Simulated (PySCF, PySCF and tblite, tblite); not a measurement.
# C₅H₁₁GeN: telling isomers apart by computed NMR, part 3 of 4

PySCF and tblite. Atoms count from 0.

### Step 11. GFN2-xTB relaxation, isomer B, conformer 1

The job: settings as JSON, then the geometry in Å.

```
{"job": {"xc": "GFN2-xTB", "basis": "xTB", "kind": "relax"}, "charge": 0, "multiplicity": 1}
C      2.436900     1.422600     0.982000
C      2.144400     0.592800    -0.026100
C      0.876600    -0.147400    -0.115900
C      0.655400    -1.057500    -1.301200
N     -0.016400    -0.037700     0.843600
C     -1.322900    -0.696100     0.890500
Ge    -2.649300     0.367300    -0.062100
H      1.728000     1.620200     1.785000
H      3.387400     1.932700     1.008300
H      2.893900     0.443700    -0.781500
H     -0.345600    -0.904900    -1.746200
H      0.737900    -2.122700    -0.955300
H      1.409200    -0.884500    -2.073900
H     -1.265200    -1.727400     0.482200
H     -1.638600    -0.753300     1.955800
H     -2.775500     1.752600     0.633900
H     -2.244900     0.571000    -1.536900
H     -4.020100    -0.365200     0.006100
```

Output:

```text
step      E/eV     max force
  0    -573.85693    2.445
  1    -573.98996    1.243
  2    -574.05195    0.630
  3    -574.08348    0.499
  4    -574.10681    0.428
  5    -574.12020    0.261
  6    -574.12713    0.214
  7    -574.13133    0.212
  8    -574.13488    0.178
  9    -574.13716    0.136
 10    -574.13864    0.140
 11    -574.13970    0.095
 12    -574.14059    0.085
 13    -574.14137    0.063
 14    -574.14186    0.055
 15    -574.14221    0.050
 16    -574.14252    0.049
 17    -574.14281    0.060
 18    -574.14307    0.056
 19    -574.14329    0.042
 20    -574.14352    0.034
 21    -574.14352    0.034
 22    -574.14363    0.028
 23    -574.14390    0.036
 24    -574.14399    0.037
 25    -574.14418    0.035
 26    -574.14434    0.034
 27    -574.14450    0.034
 28    -574.14471    0.047
 29    -574.14495    0.046
 30    -574.14520    0.055
 31    -574.14546    0.060
 32    -574.14576    0.057
 33    -574.14615    0.075
 34    -574.14658    0.060
 35    -574.14697    0.051
 36    -574.14738    0.064
 37    -574.14784    0.065
 38    -574.14831    0.072
 39    -574.14874    0.058
 40    -574.14914    0.057
 41    -574.14957    0.051
 42    -574.15002    0.059
 43    -574.15037    0.044
 44    -574.15061    0.038
 45    -574.15081    0.042
 46    -574.15103    0.044
 47    -574.15130    0.045
 48    -574.15156    0.035
 49    -574.15180    0.038
 50    -574.15203    0.038
 51    -574.15227    0.045
 52    -574.15248    0.035
 53    -574.15262    0.027
 54    -574.15273    0.021
 55    -574.15283    0.030
 56    -574.15291    0.028
 57    -574.15298    0.018
 58    -574.15302    0.021
 59    -574.15307    0.019
 60    -574.15312    0.018
 61    -574.15316    0.017
 62    -574.15320    0.017
 63    -574.15324    0.019
 64    -574.15329    0.018
 65    -574.15336    0.020
 66    -574.15342    0.018
 67    -574.15346    0.019
 68    -574.15351    0.019
 69    -574.15360    0.029
 70    -574.15375    0.041
 71    -574.15398    0.045
 72    -574.15420    0.033
 73    -574.15434    0.024
 74    -574.15441    0.020
 75    -574.15449    0.020
 76    -574.15456    0.019
 77    -574.15461    0.014
 78    -574.15463    0.013
 79    -574.15466    0.014
 80    -574.15469    0.014
 81    -574.15472    0.014
 82    -574.15475    0.012
 83    -574.15476    0.009
 84    -574.15479    0.012
 85    -574.15482    0.014
 86    -574.15485    0.016
 87    -574.15489    0.014
 88    -574.15492    0.011
 89    -574.15495    0.011
 90    -574.15498    0.016
 91    -574.15500    0.015
 92    -574.15503    0.014
 93    -574.15506    0.013
 94    -574.15508    0.012
 95    -574.15510    0.011
 96    -574.15512    0.008
 97    -574.15512    0.007
 98    -574.15513    0.007
 99    -574.15514    0.007
100    -574.15515    0.008
101    -574.15516    0.009
102    -574.15518    0.014
103    -574.15522    0.019
104    -574.15526    0.018
105    -574.15530    0.013
106    -574.15533    0.012
107    -574.15537    0.015
108    -574.15542    0.020
109    -574.15549    0.021
110    -574.15555    0.015
111    -574.15559    0.013
112    -574.15562    0.014
113    -574.15566    0.015
114    -574.15570    0.012
115    -574.15573    0.009
116    -574.15575    0.009
117    -574.15576    0.009
118    -574.15578    0.011
119    -574.15580    0.010
120    -574.15582    0.010
121    -574.15583    0.013
122    -574.15585    0.011
123    -574.15586    0.009
124    -574.15588    0.008
125    -574.15588    0.007
126    -574.15589    0.006
127    -574.15589    0.005
128    -574.15590    0.005
129    -574.15590    0.005
130    -574.15590    0.004
```

Relaxing gained 0.299 eV and moved the atoms by 0.22 Å on average (rms).

**GFN2-xTB relaxation, isomer B, conformer 2**

The job: settings as JSON, then the geometry in Å.

```
{"job": {"xc": "GFN2-xTB", "basis": "xTB", "kind": "relax"}, "charge": 0, "multiplicity": 1}
C     -3.048100    -0.587400     0.067500
C     -2.025400    -0.383600    -0.757200
C     -0.714100     0.171900    -0.308800
C     -0.545600     0.694800     1.091700
N      0.244100     0.177100    -1.179000
C      1.612800     0.643800    -1.001800
Ge     2.636900    -0.620200     0.077200
H     -3.009000    -0.339300     1.126100
H     -3.968200    -1.011300    -0.320500
H     -2.135800    -0.675000    -1.782600
H      0.392000     1.249600     1.246900
H     -0.556200    -0.172600     1.807600
H     -1.381100     1.378300     1.366400
H      2.110700     0.702000    -1.995800
H      1.636700     1.670800    -0.555500
H      2.579700    -2.019400    -0.575400
H      4.111000    -0.147900     0.168800
H      2.051000    -0.725200     1.512800
```

Output:

```text
step      E/eV     max force
  0    -573.85638    1.747
  1    -573.97226    1.070
  2    -574.03130    0.674
  3    -574.06267    0.461
  4    -574.08834    0.407
  5    -574.09907    0.304
  6    -574.10795    0.274
  7    -574.11340    0.301
  8    -574.11811    0.202
  9    -574.12061    0.110
 10    -574.12191    0.085
 11    -574.12307    0.097
 12    -574.12410    0.076
 13    -574.12488    0.058
 14    -574.12541    0.066
 15    -574.12587    0.052
 16    -574.12637    0.074
 17    -574.12690    0.088
 18    -574.12738    0.075
 19    -574.12780    0.056
 20    -574.12827    0.051
 21    -574.12892    0.079
 22    -574.12982    0.092
 23    -574.13095    0.088
 24    -574.13213    0.089
 25    -574.13322    0.098
 26    -574.13423    0.079
 27    -574.13515    0.067
 28    -574.13590    0.063
 29    -574.13649    0.068
 30    -574.13704    0.076
 31    -574.13764    0.060
 32    -574.13830    0.064
 33    -574.13896    0.060
 34    -574.13959    0.066
 35    -574.14023    0.064
 36    -574.14085    0.072
 37    -574.14140    0.062
 38    -574.14192    0.057
 39    -574.14252    0.061
 40    -574.14318    0.057
 41    -574.14374    0.052
 42    -574.14409    0.043
 43    -574.14438    0.048
 44    -574.14474    0.049
 45    -574.14519    0.052
 46    -574.14562    0.055
 47    -574.14592    0.053
 48    -574.14616    0.041
 49    -574.14645    0.041
 50    -574.14681    0.040
 51    -574.14716    0.038
 52    -574.14716    0.038
 53    -574.14731    0.034
 54    -574.14762    0.026
 55    -574.14770    0.030
 56    -574.14796    0.045
 57    -574.14814    0.055
 58    -574.14837    0.039
 59    -574.14858    0.041
 60    -574.14876    0.042
 61    -574.14892    0.040
 62    -574.14911    0.039
 63    -574.14933    0.039
 64    -574.14960    0.055
 65    -574.14986    0.060
 66    -574.15010    0.046
 67    -574.15029    0.029
 68    -574.15043    0.032
 69    -574.15057    0.037
 70    -574.15075    0.047
 71    -574.15100    0.046
 72    -574.15126    0.039
 73    -574.15148    0.033
 74    -574.15166    0.036
 75    -574.15185    0.039
 76    -574.15210    0.050
 77    -574.15236    0.041
 78    -574.15258    0.035
 79    -574.15275    0.028
 80    -574.15291    0.035
 81    -574.15305    0.040
 82    -574.15315    0.028
 83    -574.15321    0.015
 84    -574.15326    0.016
 85    -574.15331    0.021
 86    -574.15336    0.025
 87    -574.15341    0.019
 88    -574.15344    0.012
 89    -574.15346    0.012
 90    -574.15350    0.017
 91    -574.15354    0.020
 92    -574.15359    0.019
 93    -574.15363    0.019
 94    -574.15368    0.018
 95    -574.15374    0.023
 96    -574.15384    0.027
 97    -574.15398    0.032
 98    -574.15415    0.033
 99    -574.15433    0.029
100    -574.15453    0.028
101    -574.15473    0.036
102    -574.15495    0.038
103    -574.15517    0.040
104    -574.15538    0.031
105    -574.15558    0.031
106    -574.15574    0.029
107    -574.15581    0.062
108    -574.15596    0.037
109    -574.15607    0.025
110    -574.15635    0.026
111    -574.15647    0.025
112    -574.15664    0.023
113    -574.15674    0.021
114    -574.15683    0.022
115    -574.15690    0.031
116    -574.15698    0.018
117    -574.15703    0.013
118    -574.15705    0.011
119    -574.15708    0.013
120    -574.15713    0.013
121    -574.15718    0.017
122    -574.15722    0.015
123    -574.15725    0.011
124    -574.15727    0.011
125    -574.15729    0.011
126    -574.15732    0.012
127    -574.15736    0.013
128    -574.15739    0.014
129    -574.15743    0.021
130    -574.15748    0.024
131    -574.15753    0.025
132    -574.15757    0.021
133    -574.15762    0.017
134    -574.15767    0.021
135    -574.15773    0.022
136    -574.15779    0.022
137    -574.15785    0.025
138    -574.15792    0.024
139    -574.15802    0.038
140    -574.15816    0.045
141    -574.15835    0.038
142    -574.15851    0.031
143    -574.15865    0.028
144    -574.15879    0.036
145    -574.15888    0.053
146    -574.15903    0.036
147    -574.15911    0.015
148    -574.15916    0.017
149    -574.15919    0.018
150    -574.15925    0.023
151    -574.15931    0.019
152    -574.15935    0.014
153    -574.15938    0.018
154    -574.15941    0.021
155    -574.15945    0.017
156    -574.15950    0.014
157    -574.15954    0.012
158    -574.15957    0.014
159    -574.15960    0.013
160    -574.15962    0.010
161    -574.15963    0.009
162    -574.15965    0.012
163    -574.15966    0.018
164    -574.15969    0.022
165    -574.15973    0.021
166    -574.15977    0.029
167    -574.15981    0.015
168    -574.15987    0.017
169    -574.15992    0.018
170    -574.16000    0.021
171    -574.16008    0.026
172    -574.16017    0.028
173    -574.16026    0.023
174    -574.16033    0.039
175    -574.16042    0.040
176    -574.16054    0.023
177    -574.16068    0.029
178    -574.16075    0.029
179    -574.16088    0.035
180    -574.16099    0.026
181    -574.16108    0.032
182    -574.16118    0.025
183    -574.16131    0.028
184    -574.16143    0.028
185    -574.16154    0.030
186    -574.16164    0.043
187    -574.16176    0.044
188    -574.16195    0.035
189    -574.16213    0.023
190    -574.16228    0.029
191    -574.16238    0.016
192    -574.16243    0.016
193    -574.16247    0.014
194    -574.16251    0.014
195    -574.16254    0.013
196    -574.16258    0.015
197    -574.16262    0.017
198    -574.16265    0.014
199    -574.16267    0.006
200    -574.16267    0.005
201    -574.16268    0.005
202    -574.16268    0.007
203    -574.16269    0.006
204    -574.16270    0.005
205    -574.16270    0.004
206    -574.16270    0.005
207    -574.16270    0.004
208    -574.16271    0.004
```

The energy fell by 0.306 eV, and the atoms moved 0.50 Å (root mean square).

### Step 12. Shieldings, isomer B, conformer 1: KT2/pcSseg-1 in tetrahydrofuran

The job: settings as JSON, then the geometry in Å.

```
{"job": {"xc": "KT2", "basis": "pcSseg-1", "solvent": "tetrahydrofuran", "kind": "nmr", "pop": false}, "charge": 0, "multiplicity": 1}
C      2.267030     1.518935     0.910199
C      2.076033     0.574962    -0.003748
C      0.856368    -0.225508    -0.103436
C      0.758287    -1.184427    -1.264424
N     -0.033140    -0.074225     0.791586
C     -1.265734    -0.772200     0.780790
Ge    -2.619805     0.486196     0.056894
H      1.500976     1.737216     1.633673
H      3.177893     2.090533     0.959000
H      2.843635     0.359086    -0.735557
H     -0.151067    -0.986796    -1.834546
H      0.710791    -2.211972    -0.901409
H      1.614673    -1.089635    -1.925631
H     -1.267314    -1.720755     0.230046
H     -1.540734    -0.976210     1.820345
H     -2.604255     1.763451     0.823061
H     -2.335202     0.820485    -1.374766
H     -3.997192    -0.102819     0.126265
```

Output:

```text
coarse grid: 65632 points
cycle   1  E = -2341.4278986079  dE = -4.652e-02  |g| = 7.505e-01  |ddm| = 3.916e+00
cycle   2  E = -2341.3289590768  dE =  9.894e-02  |g| = 9.706e-01  |ddm| = 1.703e+00
cycle   3  E = -2341.5006202676  dE = -1.717e-01  |g| = 2.780e-01  |ddm| = 1.257e+00
cycle   4  E = -2341.5162128705  dE = -1.559e-02  |g| = 1.125e-01  |ddm| = 3.495e-01
cycle   5  E = -2341.5192462284  dE = -3.033e-03  |g| = 2.001e-02  |ddm| = 1.250e-01
cycle   6  E = -2341.5193313391  dE = -8.511e-05  |g| = 8.590e-03  |ddm| = 2.415e-02
cycle   7  E = -2341.5193491537  dE = -1.781e-05  |g| = 3.029e-03  |ddm| = 9.421e-03
cycle   8  E = -2341.5193515372  dE = -2.383e-06  |g| = 5.954e-04  |ddm| = 3.084e-03
final grid: 139168 points
cycle   9  E = -2341.5193221595  dE =  9.902e-08  |g| = 1.102e-03  |ddm| = 3.771e-03
cycle  10  E = -2341.5193205657  dE =  1.594e-06  |g| = 2.577e-03  |ddm| = 3.613e-03
cycle  11  E = -2341.5193224872  dE = -1.921e-06  |g| = 3.217e-04  |ddm| = 2.654e-03
cycle  12  E = -2341.5193225088  dE = -2.157e-08  |g| = 7.622e-05  |ddm| = 2.874e-04
cycle  13  E = -2341.5193225101  dE = -1.353e-09  |g| = 1.843e-05  |ddm| = 8.856e-05
cycle  14  E = -2341.5193225102  dE = -9.322e-11  |g| = 2.406e-06  |ddm| = 1.678e-05
converged SCF energy = -2341.5193225102

GIAO shielding tensors (ppm)
atom      isotropic    diamagn.    paramagn.     s11        s22        s33       span
  0 C       70.379     254.820    -184.441    -27.552     63.304    175.384    202.937
  1 C       49.119     257.066    -207.948    -49.051     63.320    133.088    182.139
  2 C       30.455     258.663    -228.208    -59.884     27.278    123.973    183.857
  3 C      166.302     253.751     -87.449    152.987    163.120    182.798     29.811
  4 N      -57.906     334.552    -392.458   -360.999    -74.263    261.543    622.541
  5 C      141.691     253.086    -111.395    114.327    138.321    172.425     58.098
  6 Ge    1590.848    2760.320   -1169.472   1511.177   1564.643   1696.724    185.547
  7 H       25.122      33.626      -8.504     22.970     24.025     28.371      5.401
  8 H       26.329      27.552      -1.223     24.517     25.599     28.871      4.354
  9 H       25.277      32.065      -6.788     23.335     23.820     28.676      5.341
 10 H       29.564      32.570      -3.006     24.685     30.524     33.484      8.799
 11 H       29.304      30.490      -1.186     25.050     28.127     34.735      9.685
 12 H       29.779      31.056      -1.276     26.293     28.629     34.415      8.121
 13 H       27.441      32.364      -4.923     23.337     27.528     31.459      8.122
 14 H       27.202      30.328      -3.126     23.367     25.566     32.674      9.308
 15 H       28.125      29.956      -1.830     21.945     23.211     39.220     17.275
 16 H       28.353      30.171      -1.819     21.445     24.633     38.981     17.536
 17 H       27.837      28.837      -0.999     21.520     22.150     39.842     18.322
```

Run time: 21 s. Hardware: 1 thread of AMD EPYC 9R14, shared host; peak memory 1 GiB.

In short: HOMO -5.76 eV, LUMO -2.13 eV; dipole 2.03 D.

### Step 13. Single-point energy, isomer B, conformer 1: B3LYP/def2-SVP in tetrahydrofuran

The job, as its differences from that of step 12:

```diff
@@ -1,2 +1,2 @@
-{"job": {"xc": "KT2", "basis": "pcSseg-1", "solvent": "tetrahydrofuran", "kind": "nmr", "pop": false}, "charge": 0, "multiplicity": 1}
+{"job": {"xc": "B3LYP", "basis": "def2-SVP", "solvent": "tetrahydrofuran", "kind": "sp"}, "charge": 0, "multiplicity": 1}
 C      2.267030     1.518935     0.910199
```

Output:

```text
coarse grid: 65632 points
cycle   1  E = -2328.3970999164  dE =  5.303e-02  |g| = 5.656e-01  |ddm| = 4.422e+00
cycle   2  E = -2328.3694919229  dE =  2.761e-02  |g| = 6.863e-01  |ddm| = 1.266e+00
cycle   3  E = -2328.4535848005  dE = -8.409e-02  |g| = 1.482e-01  |ddm| = 7.775e-01
cycle   4  E = -2328.4584448237  dE = -4.860e-03  |g| = 3.576e-02  |ddm| = 1.665e-01
cycle   5  E = -2328.4587234138  dE = -2.786e-04  |g| = 6.988e-03  |ddm| = 4.438e-02
cycle   6  E = -2328.4587315696  dE = -8.156e-06  |g| = 2.676e-03  |ddm| = 9.303e-03
final grid: 139168 points
cycle   7  E = -2328.4587022603  dE =  1.902e-06  |g| = 3.890e-03  |ddm| = 7.031e-03
cycle   8  E = -2328.4586958137  dE =  6.447e-06  |g| = 6.300e-03  |ddm| = 9.814e-03
cycle   9  E = -2328.4587060077  dE = -1.019e-05  |g| = 5.716e-04  |ddm| = 6.246e-03
cycle  10  E = -2328.4587060896  dE = -8.193e-08  |g| = 4.374e-05  |ddm| = 5.198e-04
cycle  11  E = -2328.4587060901  dE = -4.698e-10  |g| = 1.080e-05  |ddm| = 5.601e-05
converged SCF energy = -2328.4587060901
```

Wall time 9.4 s (1 thread of AMD EPYC 9R14, shared host); peak memory 0.92 GiB.

In short: HOMO -6.44 eV, LUMO -1.24 eV; dipole 2.06 D.

### Step 14. Shieldings, isomer B, conformer 2: KT2/pcSseg-1 in tetrahydrofuran

The job: settings as JSON, then the geometry in Å.

```
{"job": {"xc": "KT2", "basis": "pcSseg-1", "solvent": "tetrahydrofuran", "kind": "nmr", "pop": false}, "charge": 0, "multiplicity": 1}
C     -3.083395    -0.578336     0.026599
C     -1.896295    -0.633559    -0.565280
C     -0.691353     0.094301    -0.179531
C     -0.656507     0.854055     1.121040
N      0.262332     0.037754    -1.020324
C      1.506603     0.688788    -0.831459
Ge     2.770793    -0.677727    -0.139545
H     -3.282344     0.027302     0.894811
H     -3.920022    -1.140844    -0.351465
H     -1.760387    -1.239956    -1.450363
H      0.316736     0.734449     1.597893
H     -1.420181     0.494731     1.802617
H     -0.820509     1.916776     0.938633
H      1.872106     0.992289    -1.817367
H      1.480825     1.575432    -0.186477
H      2.779018    -1.873569    -1.027046
H      4.162751    -0.127413    -0.052979
H      2.371068    -1.138155     1.228589
```

Output:

```text
coarse grid: 65632 points
cycle   1  E = -2341.4342218034  dE = -4.923e-02  |g| = 7.438e-01  |ddm| = 3.918e+00
cycle   2  E = -2341.3476617460  dE =  8.656e-02  |g| = 9.398e-01  |ddm| = 1.477e+00
cycle   3  E = -2341.5083047908  dE = -1.606e-01  |g| = 2.459e-01  |ddm| = 1.036e+00
cycle   4  E = -2341.5193246145  dE = -1.102e-02  |g| = 1.214e-01  |ddm| = 2.993e-01
cycle   5  E = -2341.5229293961  dE = -3.605e-03  |g| = 1.843e-02  |ddm| = 1.256e-01
cycle   6  E = -2341.5229983948  dE = -6.900e-05  |g| = 8.479e-03  |ddm| = 2.418e-02
cycle   7  E = -2341.5230162334  dE = -1.784e-05  |g| = 2.404e-03  |ddm| = 8.494e-03
cycle   8  E = -2341.5230176630  dE = -1.430e-06  |g| = 6.594e-04  |ddm| = 2.512e-03
final grid: 139168 points
cycle   9  E = -2341.5230674413  dE =  2.092e-07  |g| = 1.209e-03  |ddm| = 3.191e-03
cycle  10  E = -2341.5230658658  dE =  1.576e-06  |g| = 2.628e-03  |ddm| = 3.414e-03
cycle  11  E = -2341.5230678158  dE = -1.950e-06  |g| = 3.370e-04  |ddm| = 2.474e-03
cycle  12  E = -2341.5230678403  dE = -2.450e-08  |g| = 6.903e-05  |ddm| = 2.916e-04
cycle  13  E = -2341.5230678414  dE = -1.098e-09  |g| = 1.453e-05  |ddm| = 6.998e-05
cycle  14  E = -2341.5230678415  dE = -4.820e-11  |g| = 2.561e-06  |ddm| = 1.510e-05
converged SCF energy = -2341.5230678415

GIAO shielding tensors (ppm)
atom      isotropic    diamagn.    paramagn.     s11        s22        s33       span
  0 C       70.669     255.609    -184.941    -28.300     70.048    170.258    198.558
  1 C       44.111     252.836    -208.724    -51.414     54.850    128.898    180.313
  2 C       26.172     258.793    -232.621    -58.655     16.544    120.628    179.283
  3 C      175.086     254.238     -79.152    156.010    182.228    187.019     31.009
  4 N      -84.989     332.994    -417.983   -399.300    -89.393    233.727    633.027
  5 C      141.710     253.257    -111.547    114.299    137.921    172.909     58.610
  6 Ge    1585.317    2759.945   -1174.628   1505.810   1553.924   1696.216    190.406
  7 H       25.878      32.682      -6.804     23.389     24.638     29.607      6.218
  8 H       25.948      27.598      -1.650     24.277     25.020     28.547      4.270
  9 H       25.320      32.575      -7.254     23.295     23.765     28.901      5.605
 10 H       29.513      33.190      -3.677     24.216     30.579     33.746      9.530
 11 H       29.314      32.695      -3.381     25.073     28.971     33.899      8.826
 12 H       29.790      30.697      -0.907     25.638     27.358     36.373     10.736
 13 H       27.170      29.786      -2.616     23.469     25.456     32.587      9.119
 14 H       27.447      32.387      -4.941     23.348     27.430     31.562      8.215
 15 H       28.161      29.604      -1.443     22.126     23.049     39.309     17.183
 16 H       27.828      28.608      -0.780     21.495     22.155     39.835     18.339
 17 H       28.304      29.914      -1.610     21.353     24.712     38.848     17.495
```

Run time: 21 s. Hardware: 1 thread of AMD EPYC 9R14, shared host; peak memory 1 GiB.

This run: HOMO -5.83 eV, LUMO -1.95 eV; dipole 2.23 D.

### Step 15. Single-point energy, isomer B, conformer 2: B3LYP/def2-SVP in tetrahydrofuran

The job, as its differences from that of step 14:

```diff
@@ -1,2 +1,2 @@
-{"job": {"xc": "KT2", "basis": "pcSseg-1", "solvent": "tetrahydrofuran", "kind": "nmr", "pop": false}, "charge": 0, "multiplicity": 1}
+{"job": {"xc": "B3LYP", "basis": "def2-SVP", "solvent": "tetrahydrofuran", "kind": "sp"}, "charge": 0, "multiplicity": 1}
 C     -3.083395    -0.578336     0.026599
```

Output:

```text
coarse grid: 65632 points
cycle   1  E = -2328.4017226399  dE =  5.200e-02  |g| = 5.585e-01  |ddm| = 4.421e+00
cycle   2  E = -2328.3796486467  dE =  2.207e-02  |g| = 6.631e-01  |ddm| = 1.194e+00
cycle   3  E = -2328.4570801988  dE = -7.743e-02  |g| = 1.330e-01  |ddm| = 7.187e-01
cycle   4  E = -2328.4608908553  dE = -3.811e-03  |g| = 4.005e-02  |ddm| = 1.554e-01
cycle   5  E = -2328.4612485861  dE = -3.577e-04  |g| = 7.091e-03  |ddm| = 4.834e-02
cycle   6  E = -2328.4612568886  dE = -8.302e-06  |g| = 3.260e-03  |ddm| = 1.055e-02
cycle   7  E = -2328.4612594746  dE = -2.586e-06  |g| = 7.280e-04  |ddm| = 3.686e-03
final grid: 139168 points
cycle   8  E = -2328.4612991038  dE =  1.602e-07  |g| = 1.201e-03  |ddm| = 3.120e-03
cycle   9  E = -2328.4612983440  dE =  7.598e-07  |g| = 2.071e-03  |ddm| = 2.980e-03
cycle  10  E = -2328.4612994710  dE = -1.127e-06  |g| = 1.172e-04  |ddm| = 1.972e-03
cycle  11  E = -2328.4612994734  dE = -2.474e-09  |g| = 2.032e-05  |ddm| = 1.176e-04
cycle  12  E = -2328.4612994735  dE = -9.550e-11  |g| = 7.626e-06  |ddm| = 2.558e-05
converged SCF energy = -2328.4612994735
```

It took 9.7 s on 1 thread of AMD EPYC 9R14, shared host; peak memory 0.92 GiB.

This run: HOMO -6.56 eV, LUMO -1.08 eV; dipole 2.20 D.

(Part 3 of 4 ends here.)
